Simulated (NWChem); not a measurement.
# diethyl ether (C₄H₁₀O); SMILES C(C)OCC

```xyz
15

C     -0.1220     2.3425    -0.1841
C     -0.3134     0.9412     0.3691
O      0.5954     0.0730    -0.2809
C      0.6097    -1.2510     0.2203
C     -0.6003    -2.0890    -0.1910
H      0.9158     2.6908    -0.0110
H     -0.3083     2.3559    -1.2765
H     -0.8198     3.0546     0.2995
H     -0.1347     0.9277     1.4754
H     -1.3719     0.6132     0.2185
H      0.7074    -1.2416     1.3359
H      1.5372    -1.7109    -0.1814
H     -0.4751    -3.1393     0.1425
H     -0.7148    -2.0859    -1.2938
H     -1.5432    -1.7107     0.2530
```
Atoms are numbered in this order, from 1.

Results from NWChem. Pople sets run with spherical d functions. Geometry: optimised at PBE-D3(BJ)/def2-SVP.

Task: Among these, which level gives the highest value of “highest occupied level (eV)”?
(A) B3LYP/6-31+G*
(B) B3LYP/STO-3G
(C) B3LYP/6-311++G**
(D) B3LYP/6-311G**

Result: B, B3LYP/STO-3G. Values: B3LYP/6-311++G** -7.11; B3LYP/6-31+G* -7.06; B3LYP/6-311G** -6.98; B3LYP/STO-3G -3.57
